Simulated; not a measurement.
**Si, 2 atoms: a single-point run with RPA energy on CPU cores**

Wanted: a converged self-consistent solution for Si in a cell of 2 atoms, followed by RPA energy; the run's time is noted too.

Computed with a development build (DFT, r2SCAN, norm-conserving potentials, task scf, unless a step's input says otherwise).

## (1) The starting structure

The structure is cubic, space group Fd-3m (No. 227). Conventional cell: a = 5.437 Å, b = 5.437 Å, c = 5.437 Å, α = 90.00°, β = 90.00°, γ = 90.00°. Si (site symmetry -43m) has 4 Si at 2.35 Å as nearest neighbours.

Coordinates:

```xyz
2
Lattice="0.0000 2.7185 2.7185 2.7185 0.0000 2.7185 2.7185 2.7185 0.0000" Properties=species:S:1:pos:R:3 pbc="T T T"
Si    0.0000    0.0000    0.0000
Si    1.3593    1.3593    1.3593
```

## (2) The calculation

Input file input.yaml:

```yaml
crystal:
  lattice:
    - [0, 2.7185, 2.7185]
    - [2.7185, 0, 2.7185]
    - [2.7185, 2.7185, 0]
  atoms:
    - { symbol: Si, position: [0, 0, 0] }
    - { symbol: Si, position: [0.25, 0.25, 0.25] }
basis:
  ecutwfc: "310 eV"
  precision: f64
  ecutrho_ratio: 4
kpoints:
  mp_grid: { grid: [6, 6, 6], shift: [0, 0, 0] }
hamiltonian:
  xc: r2scan
  pseudopotentials: { kind: nc, accuracy: standard }
scf:
  occupations: { method: fixed }
  convergence: { dr2_threshold: "1e-8 eV" }
output:
  rpa_energy:
    n_bands: 100
    ecut_chi_ladder: ["150 eV", "175 eV", "200 eV"]
    long_wavelength: optical_limit
```

Launch:

```console
$ dft run input.yaml --threads 4 --backend cpu --pin auto --events-out ev
```

Output is read from the event file ev (JSON lines; wall_s counts from the launch). Shown abridged and rounded, without the events on hardware, phases and memory, routine notices, empty fields, tables of k points and occupations, and bookkeeping fields. The stream was stored slimmed: long arrays are kept only as their count, sum of squares and largest size, and of events that repeat many times not all were kept.

ev, cut to the lines that bear on the results:

```text
{"event":"step_started","wall_s":0.141,"data":{"kind":"scf"}}
{"event":"scf_started","wall_s":0.156,"data":{"index":0,"role":"production"}}
[...]
{"event":"nscf","wall_s":0.310,"data":{"n_k":1,"n_bands":7,"n_guard_bands":2,"n_alloc":1,"k_batch":1}}
{"event":"nscf","wall_s":0.320,"data":{"n_k":1,"n_bands":7,"n_guard_bands":2,"n_alloc":1,"k_batch":1}}
{"event":"nscf","wall_s":0.336,"data":{"n_k":16,"n_bands":105,"n_guard_bands":5,"n_alloc":4,"k_batch":1}}
{"event":"screening_qpoint","wall_s":3.868,"data":{"pass":"rpa_energy","iq":2,"n_done":0,"n_q":16}}
{"event":"screening_qpoint","wall_s":5.624,"data":{"pass":"rpa_energy","iq":3,"n_done":1,"n_q":16}}
{"event":"screening_qpoint","wall_s":7.242,"data":{"pass":"rpa_energy","iq":4,"n_done":2,"n_q":16}}
{"event":"screening_qpoint","wall_s":8.306,"data":{"pass":"rpa_energy","iq":5,"n_done":3,"n_q":16}}
{"event":"screening_qpoint","wall_s":9.817,"data":{"pass":"rpa_energy","iq":6,"n_done":4,"n_q":16}}
{"event":"screening_qpoint","wall_s":13.412,"data":{"pass":"rpa_energy","iq":7,"n_done":5,"n_q":16}}
{"event":"screening_qpoint","wall_s":16.775,"data":{"pass":"rpa_energy","iq":8,"n_done":6,"n_q":16}}
{"event":"screening_qpoint","wall_s":20.324,"data":{"pass":"rpa_energy","iq":9,"n_done":7,"n_q":16}}
{"event":"screening_qpoint","wall_s":22.606,"data":{"pass":"rpa_energy","iq":10,"n_done":8,"n_q":16}}
{"event":"screening_qpoint","wall_s":24.029,"data":{"pass":"rpa_energy","iq":11,"n_done":9,"n_q":16}}
{"event":"screening_qpoint","wall_s":27.462,"data":{"pass":"rpa_energy","iq":12,"n_done":10,"n_q":16}}
{"event":"screening_qpoint","wall_s":29.587,"data":{"pass":"rpa_energy","iq":13,"n_done":11,"n_q":16}}
{"event":"screening_qpoint","wall_s":30.562,"data":{"pass":"rpa_energy","iq":14,"n_done":12,"n_q":16}}
{"event":"screening_qpoint","wall_s":34.073,"data":{"pass":"rpa_energy","iq":15,"n_done":13,"n_q":16}}
{"event":"screening_qpoint","wall_s":37.308,"data":{"pass":"rpa_energy","iq":16,"n_done":14,"n_q":16}}
{"event":"screening_qpoint","wall_s":39.488,"data":{"pass":"rpa_energy","iq":1,"n_done":15,"n_q":16}}
[...]
{"event":"finished","wall_s":40.066,"data":{"n_iterations":6,"converged":true,"free_energy_ev":-232.152701,"memory":{"peak_rss_gib":0.472412}}}
{"event":"step_finished","wall_s":40.071,"data":{"kind":"scf"}}
```

Wall time 40 s (4 threads of Arm Neoverse V2 (Grace), shared host); peak memory 0.91 GiB. 

## (3) What the events give

Residual in the first SCF:

pass, log10 dr2 and a bar:
```
        1       -0.1 ##############################
        2       -0.9 ############################
        3       -3.0 ####################
        4       -4.9 ##############
        5       -7.0 #######
        6       -9.2
```

Where the time went, from the events:

```
       stage  seconds  share (%)
    start-up     0.16          0
   first SCF     0.15          0
all after it       40         99
```

RPA correlation energy by cutoff of the response:

```
cutoff (eV)  mean plane waves   Ec (eV)
        150               167  -11.4367
        175               211  -11.5330
        200               258  -11.5960
```

## (4) Summary of results

```
                      quantity                                                     value
time per pass of the first SCF                                                   0.025 s
                   free energy                          -232.1527 eV (-116.0764 eV/atom)
          electrons solved for                                                         8
             SCF passes in all                                                         6
        RPA correlation energy                               -11.890 eV (-5.945 eV/atom)
                exact exchange                                                -57.830 eV
                     wall time  40 s (4 threads of Arm Neoverse V2 (Grace), shared host)
```

In words: Of the time up to the last event, 99 % went to the work after the first SCF (RPA energy). The reported correlation energy lies 0.294 eV from that at the highest cutoff, which shows how much the extrapolation supplies.
